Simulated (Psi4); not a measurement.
**InH2O (SMILES [OH][InH]) at UB3LYP/def2-SVP (density fitting with def2-universal-jkfit, core potential, sweep point 3)**

What is the vertical doublet–quartet gap of InH2O at UB3LYP/def2-SVP (density fitting with def2-universal-jkfit, core potential, sweep point 3)? 

Program for the calculation: Psi4 1.11.

2 further runs of the same task are left out: 2 set aside as unsound or not needed.

**1. The structure to begin with**

InH2O has 4 atoms, charge 0, and is taken as a doublet. As SMILES, `[OH][InH]`. The coordinates come from a PBE0-D4/def2-TZVP relaxation.

Bond lengths: O1–In2 2.003 Å, O1–H3 0.960 Å, In2–H4 1.767 Å. Angles: O1–In2–H4 113.8°, In2–O1–H3 115.0°.

**2. The energy at UB3LYP/def2-SVP (density fitting with def2-universal-jkfit, core potential, sweep point 3)**

Input file run.py:

```python
import psi4

psi4.set_memory(1600000000)
psi4.set_num_threads(1)
psi4.set_output_file('h2ino.out', False)

molecule = psi4.geometry("""
0 2
O     -0.56389428    -1.92865448     0.55746921
In     1.06561656     1.41086952    -0.16724076
H      0.44748715    -3.07911975     1.52897741
H     -0.84414066     3.48276525    -1.95775627
units bohr
symmetry c1
""")

psi4.set_options({
    'basis': 'def2-SVP',
    'reference': 'uks',
    'puream': True,
    'scf_type': 'df',
    'dft_radial_points': 99,
    'dft_spherical_points': 590,
    'df_basis_scf': 'def2-universal-jkfit',
    'maxiter': 150,
})

e = psi4.energy("b3lyp", molecule=molecule)
print(f'total energy {e:.8f} hartree = {e * 27.211386:.5f} eV')
for k, v in sorted(psi4.core.scalar_variables().items()):
    print(f'{k:45s} {v:18.10f}')
```

Command:

```console
$ python run.py
```

h2ino.out:

```text
Psi4 1.11 release

   => Loading Basis Set <=

    Name: DEF2-SVP
    Role: ORBITAL
    Keyword: BASIS

    !!!  WARNING: ECP capability is in beta. Please check occupations closely.  !!!

         ---------------------------------------------------------
                                   SCF
                              UKS Reference
                        1 Threads,   1525 MiB Core
         ---------------------------------------------------------

  ==> Geometry <==

    Molecular point group: c1
    Full point group: C1

    Geometry (in Bohr), charge = 0, multiplicity = 2:

       Center              X                  Y                   Z               Mass
    ------------   -----------------  -----------------  -----------------  -----------------
         O           -1.414247897636    -2.919310703417     0.638213434521    15.994914619570
         IN           0.215262942364     0.420213296583    -0.086496535479   114.903878776000
         H           -0.402866467636    -4.069775973417     1.609721634521     1.007825032230
         H           -1.694494277636     2.492109026583    -1.877012045479     1.007825032230

  Running in c1 symmetry.

  Rotational constants: A =      5.28917  B =      0.27107  C =      0.25785 [cm^-1]
  Rotational constants: A = 158565.23270  B =   8126.37031  C =   7730.20222 [MHz]
  Nuclear repulsion =   60.887027802252767

  Charge       = 0
  Multiplicity = 2
  Electrons    = 31
  Nalpha       = 16
  Nbeta        = 15

  ==> Algorithm <==

  SCF Algorithm Type is DF.
  DIIS enabled.
  MOM disabled.
  Fractional occupation disabled.
  Guess Type is SAD.
  Energy threshold   = 1.00e-06
  Density threshold  = 1.00e-06
  Integral threshold = 1.00e-12

  ==> Primary Basis <==

  Basis Set: DEF2-SVP
    Blend: DEF2-SVP
    Number of shells: 22
    Number of basis functions: 50
    Number of Cartesian functions: 53
    Spherical Harmonics?: true
    Max angular momentum: 2

  Core potential: DEF2-SVP
    Number of shells: 4
    Number of ECP primitives: 18
    Number of ECP core electrons: 28
    Max angular momentum: 3

  ==> DFT Potential <==

   => LibXC <=

    Version 7.1.2

   => Composite Functional: B3LYP <=

    B3LYP Hyb-GGA Exchange-Correlation Functional

    Deriv               =              1
    GGA                 =           TRUE
    Meta                =          FALSE

    Exchange Hybrid     =           TRUE
    MP2 Hybrid          =          FALSE

   => Exchange Functionals <=

    0.0800   Slater exchange
    0.7200         Becke 88

   => Exact (HF) Exchange <=

    0.2000               HF

   => Correlation Functionals <=

    0.1900   Vosko, Wilk & Nusair (VWN5_RPA)
    0.8100   Lee, Yang & Parr

   => LibXC Density Thresholds  <==

    XC_HYB_GGA_XC_B3LYP:  1.00E-15

   => Molecular Quadrature <=

    Radial Scheme          =       TREUTLER
    Pruning Scheme         =           NONE
    Nuclear Scheme         =       TREUTLER

    Blocking Scheme        =         OCTREE
    BS radius alpha        =              1
    Pruning alpha          =              1
    Radial Points          =             99
    Spherical Points       =            590
    Total Points           =         223391
    Total Blocks           =           1693
    Max Points             =            256
    Max Functions          =             50
    Weights Tolerance      =       1.00E-15

   => Loading Basis Set <=

    Name: DEF2-UNIVERSAL-JKFIT
    Role: JKFIT
    Keyword: DF_BASIS_SCF

  ==> Integral Setup <==

  DFHelper Memory: AOs need 0.008 GiB; user supplied 0.845 GiB.
  SCF_SUBTYPE=INCORE selected. In-core MEM_DF algorithm will be used.
  Using in-core AOs.

  ==> MemDFJK: Density-Fitted J/K Matrices <==

    J tasked:                   Yes
    K tasked:                   Yes
    wK tasked:                   No
    Memory [MiB]:               865
    Algorithm:                 Core
    Schwarz Cutoff:           1E-12
    Mask sparsity (%):       0.0000
    Fitting Condition:        1E-10

   => Auxiliary Basis Set <=

  Basis Set: DEF2-UNIVERSAL-JKFIT
    Blend: DEF2-UNIVERSAL-JKFIT
    Number of shells: 83
    Number of basis functions: 331
    Number of Cartesian functions: 442
    Spherical Harmonics?: true
    Max angular momentum: 5

  Cached 100.0% of DFT collocation blocks in 0.272 [GiB].

  Minimum eigenvalue in the overlap matrix is 3.5303595185E-02.
  Reciprocal condition number of the overlap matrix is 9.1765930285E-03.
    Using symmetric orthogonalization.

  ==> Pre-Iterations <==

  SCF Guess: Superposition of Atomic Densities via on-the-fly atomic UHF (no occupation information).

   -------------------------
    Irrep   Nso     Nmo
   -------------------------
     A         50      50
   -------------------------
    Total      50      50
   -------------------------

  ==> Iterations <==

                           Total Energy        Delta E     RMS |[F,P]|

   @DF-UKS iter SAD:  -265.32624724028574   -2.65326e+02   0.00000e+00
   @DF-UKS iter   1:  -266.25048079281686   -9.24234e-01   1.62902e-02 DIIS/ADIIS
   @DF-UKS iter   2:  -262.73670897184559    3.51377e+00   4.54495e-02 DIIS/ADIIS
   @DF-UKS iter   3:  -266.50871182251228   -3.77200e+00   4.94629e-03 DIIS/ADIIS
   @DF-UKS iter   4:  -266.53154350755807   -2.28317e-02   1.56428e-03 DIIS/ADIIS
   @DF-UKS iter   5:  -266.53438790771537   -2.84440e-03   6.19322e-04 DIIS/ADIIS
   @DF-UKS iter   6:  -266.53485073579202   -4.62828e-04   1.69592e-04 DIIS/ADIIS
   @DF-UKS iter   7:  -266.53488281582793   -3.20800e-05   1.47770e-05 DIIS
   @DF-UKS iter   8:  -266.53488340837248   -5.92545e-07   7.36904e-06 DIIS
   @DF-UKS iter   9:  -266.53488355346309   -1.45091e-07   1.62087e-06 DIIS
   @DF-UKS iter  10:  -266.53488356886913   -1.54060e-08   5.00139e-07 DIIS
  Energy and wave function converged.

  ==> Post-Iterations <==

   Electrons on quadrature grid:
      Nalpha   =   15.9999998514 ; deviation = -1.486e-07
      Nbeta    =   14.9999998376 ; deviation = -1.624e-07
      Ntotal   =   30.9999996890 ; deviation = -3.110e-07

   @Spin Contamination Metric:   5.246859556E-03
   @S^2 Expected:                7.500000000E-01
   @S^2 Observed:                7.552468596E-01
   @S   Expected:                5.000000000E-01
   @S   Observed:                5.000000000E-01

    Orbital Energies [Eh]
    ---------------------

    Alpha Occupied:

       1A    -19.109256     2A     -4.669858     3A     -3.076661
       4A     -3.071163     5A     -3.067494     6A     -0.938070
       7A     -0.764723     8A     -0.761416     9A     -0.759026
      10A     -0.758925    11A     -0.751485    12A     -0.460577
      13A     -0.375255    14A     -0.319687    15A     -0.288604
      16A     -0.203801

    Alpha Virtual:

      17A     -0.061600    18A      0.002950    19A      0.052668
      20A      0.113828    21A      0.145582    22A      0.176272
      23A      0.177149    24A      0.240904    25A      0.319464
      26A      0.338306    27A      0.374171    28A      0.426407
      29A      0.498015    30A      0.667027    31A      0.679132
      32A      1.013357    33A      1.024036    34A      1.102631
      35A      1.295069    36A      1.471403    37A      1.496625
      38A      1.530888    39A      1.639797    40A      1.835241
      41A      2.244277    42A      2.675332    43A      2.731250
      44A      2.986826    45A      2.993764    46A      3.729722
      47A     15.862664    48A     16.021718    49A     16.563663
      50A     60.882217

    Beta Occupied:

       1A    -19.104827     2A     -4.667878     3A     -3.074963
       4A     -3.068452     5A     -3.066661     6A     -0.927813
       7A     -0.760974     8A     -0.758068     9A     -0.757314
      10A     -0.755333    11A     -0.748093    12A     -0.453630
      13A     -0.352877    14A     -0.289683    15A     -0.284759

    Beta Virtual:

      16A     -0.119141    17A     -0.051789    18A      0.010016
      19A      0.068502    20A      0.117501    21A      0.151961
      22A      0.180647    23A      0.191480    24A      0.250303
      25A      0.333778    26A      0.356399    27A      0.382346
      28A      0.439628    29A      0.512650    30A      0.671473
      31A      0.705250    32A      1.016301    33A      1.037070
      34A      1.107449    35A      1.301448    36A      1.473517
      37A      1.530866    38A      1.562964    39A      1.649383
      40A      1.864743    41A      2.246658    42A      2.687701
      43A      2.743365    44A      2.995756    45A      2.998466
      46A      3.733518    47A     15.864797    48A     16.026214
      49A     16.564790    50A     60.875722

    Final Occupation by Irrep:
              A
    DOCC [    15 ]
    SOCC [     1 ]
    NA   [    16 ]
    NB   [    15 ]

  @DF-UKS Final Energy:  -266.53488356886913

   => Energetics <=

    Nuclear Repulsion Energy =             60.8870278022527671
    One-Electron Energy =                -561.3735988033811282
    Two-Electron Energy =                 255.1308245583907421
    DFT Exchange-Correlation Energy =     -21.1791371261315007
    Empirical Dispersion Energy =           0.0000000000000000
    VV10 Nonlocal Energy =                  0.0000000000000000
    Total Energy =                       -266.5348835688691338

  UHF NO Occupations:
  HONO-2 :   14  A 1.9993768
  HONO-1 :   15  A 1.9981189
  HONO-0 :   16  A 1.0000000
  LUNO+0 :   17  A 0.0018811
  LUNO+1 :   18  A 0.0006232
  LUNO+2 :   19  A 0.0000641
  LUNO+3 :   20  A 0.0000205

Computation Completed

Properties will be evaluated at   0.000000,   0.000000,   0.000000 [a0]

Properties computed using the SCF density matrix

 Multipole Moments:

 ------------------------------------------------------------------------------------
     Multipole            Electronic (a.u.)      Nuclear  (a.u.)        Total (a.u.)
 ------------------------------------------------------------------------------------

 L = 1.  Multiply by 2.5417464519 to convert [e a0] to [Debye]
 Dipole X            :          9.5640375           -8.8908221            0.6732153
 Dipole Y            :         16.2515452          -16.1076733            0.1438719
 Dipole Z            :         -2.7764276            3.0219898            0.2455622
 Magnitude           :                                                    0.7309027

 ------------------------------------------------------------------------------------

	total time  =         23 seconds =       0.38 minutes
```

On the terminal:

```text
total energy -266.53488357 hartree = -7252.78360 eV
CURRENT ENERGY                                   -266.5348835689
CURRENT REFERENCE ENERGY                         -266.5348835689
DD SOLVATION ENERGY                                 0.0000000000
DFT FUNCTIONAL TOTAL ENERGY                      -266.5348835689
DFT TOTAL ENERGY                                 -266.5348835689
DFT VV10 ENERGY                                     0.0000000000
DFT XC ENERGY                                     -21.1791371261
GRID ELECTRONS ALPHA                               15.9999998514
GRID ELECTRONS BETA                                14.9999998376
GRID ELECTRONS TOTAL                               30.9999996890
NUCLEAR REPULSION ENERGY                           60.8870278023
ONE-ELECTRON ENERGY                              -561.3735988034
PCM POLARIZATION ENERGY                             0.0000000000
PE ENERGY                                           0.0000000000
SCF ITERATION ENERGY                             -266.5348835689
SCF ITERATIONS                                     10.0000000000
SCF TOTAL ENERGY                                 -266.5348835689
TWO-ELECTRON ENERGY                               255.1308245584
XC GRID RADIAL POINTS                              99.0000000000
XC GRID SPHERICAL POINTS                          590.0000000000
XC GRID TOTAL POINTS                           223391.0000000000
```

Wall time 29 s (1 thread of Intel Xeon at 2.50GHz (Skylake/Cascade Lake), shared host); peak memory 0.5 GiB.

[end of part 1 of 2]
